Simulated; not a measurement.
Working through vertical energies of changing the electron count of C₃H₄AsB, SMILES C#CB1C[AsH]1

Program: the program's Python interface.

Run as a notebook:

**Cell 1**
```python
import dft as az
```

**Cell 2**
```python
def total_energy(molecule, charge=0, unpaired=0):
    calc = (
        molecule.calculation()
        .basis(gaussian="def2-SVPD")
        .functional("pbe")
    )
    if charge:
        calc = calc.charge(charge)
    if unpaired:
        calc = calc.spin("collinear", total=unpaired)
    return calc.run().report["free_energy_ev"]
```

**Cell 3**
```python
geometry_ang = [
    ("C", (1.7785, 2.0587, 0.4264)),
    ("C", (0.9275, 1.2368, 0.1531)),
    ("B", (-0.1177, 0.1421, -0.1912)),
    ("C", (-0.3573, -1.3458, -0.5393)),
    ("As", (-2.1088, -0.5567, -0.406)),
    ("H", (2.4313, 2.8781, 0.642)),
    ("H", (-0.1147, -1.6279, -1.567)),
    ("H", (-0.1523, -2.0575, 0.2685)),
    ("H", (-2.1979, -0.7742, 1.1964)),
]
system = az.Crystal.molecule()
for symbol, xyz in geometry_ang:
    system = system.atom(symbol, xyz)
```

**Cell 4**
```python
# total-energy differences at one geometry
parent = total_energy(system, 0, 0)
cation = total_energy(system, 1, 1)
print(f"E(N)   = {parent:.5f} eV")
print(f"E(N-1) = {cation:.5f} eV  (1 unpaired)")
print(f"vertical ionisation energy {cation - parent:.3f} eV")
anion = total_energy(system, -1, 1)
print(f"E(N+1) = {anion:.5f} eV  (1 unpaired)")
print(f"vertical electron affinity {parent - anion:.3f} eV" + ("" if anion < parent else " (unbound in this basis)"))
print(f"fundamental gap IP - EA = {cation + anion - 2 * parent:.3f} eV")
```
Output:
```text
E(N)   = -64666.20608 eV
E(N-1) = -64657.93147 eV  (1 unpaired)
vertical ionisation energy 8.275 eV
E(N+1) = -64666.98484 eV  (1 unpaired)
vertical electron affinity 0.779 eV
fundamental gap IP - EA = 7.496 eV
```

At this unrelaxed geometry removing an electron costs 8.27 eV and adding one releases 0.78 eV.

What to keep in mind:
- Total energies depend on the basis set; only differences at equal settings carry meaning.
- The geometry is a force-field or estimated start, not a minimum of this method, and the basis set is short of its limit. All parts are taken at fixed geometry, without zero-point energy. At an unrelaxed start these energies can be a whole eV from those at the minimum, and a small affinity can change sign.
- Wall time of the script: 30 s on 1 thread of Arm Neoverse V1, on a shared host, peak memory 0.33 GiB.
